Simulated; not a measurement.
This script drives the program's Python interface.

`ch4alfges.py`
```python
"""Cost of removing each kind of hydrogen from CH4AlFGeS, fragments frozen."""

import dft as az

BASIS_SET = "6-31G*"
FUNCTIONAL = "r2scan0"


def single_point(molecule, charge=0, unpaired=0):
    calc = (
        molecule.calculation()
        .basis(gaussian=BASIS_SET)
        .functional(FUNCTIONAL)
    )
    if charge:
        calc = calc.charge(charge)
    if unpaired:
        calc = calc.spin("collinear", total=unpaired)
    return calc.run(threads=1, backend="cpu").report["free_energy_ev"]

GEOMETRY = """
F    -1.90620   -0.65830    1.33960
C    -1.17430    0.44330    0.91360
Ge   -0.24020   -0.05100   -0.71290
Al    2.19010   -0.72330   -0.33700
S     1.46390    1.32110   -1.10530
H    -0.44550    0.71940    1.71220
H    -1.78830    1.32600    0.70690
H    -0.96900   -0.37070   -1.99010
H     2.95810   -2.05280   -0.54420
"""

def without(molecule, index):
    rest = az.Crystal.molecule()
    for i, site in enumerate(molecule.cartesian_sites):
        if i != index:
            rest = rest.atom(site.symbol, site.position_ang)
    return rest

system = az.Crystal.molecule()
for line in GEOMETRY.strip().splitlines():
    symbol, *xyz = line.split()
    system = system.atom(symbol, [float(v) for v in xyz])

whole = single_point(system, 0)
hydrogen = single_point(az.Crystal.molecule().atom("H", (0, 0, 0)), 0, 1)
print(f"E(molecule) = {whole:.5f} eV, E(H) = {hydrogen:.5f} eV")
for index in [6, 7, 8]:
    radical = single_point(without(system, index), 0, 1)
    print(f"H{index}: homolysis {23.060548 * (radical + hydrogen - whole):.1f} kcal/mol")
    anion = single_point(without(system, index), -1)
    print(f"H{index}: loss of a proton {23.060548 * (anion - whole):.1f} kcal/mol")
```

It is started by `python ch4alfges.py`. Estimate its wall time and peak memory on 1 thread of Arm Neoverse V1, with other jobs on the host.

It took about 2.5 min, with a peak of 0.49 GiB, for 8 runs of the engine.

```console
$ python ch4alfges.py
E(molecule) = -77755.79848 eV, E(H) = -13.55743 eV
H6: homolysis 99.4 kcal/mol
H6: loss of a proton 404.1 kcal/mol
H7: homolysis 73.0 kcal/mol
H7: loss of a proton 356.7 kcal/mol
H8: homolysis 58.3 kcal/mol
H8: loss of a proton 327.0 kcal/mol
```

Total energies depend on the basis set; only differences at equal settings carry meaning. The geometry is a force-field or estimated start, not a minimum of this method, and the basis set is short of its limit. All parts are taken at fixed geometry, without zero-point energy. Anions want diffuse functions, which this basis lacks.
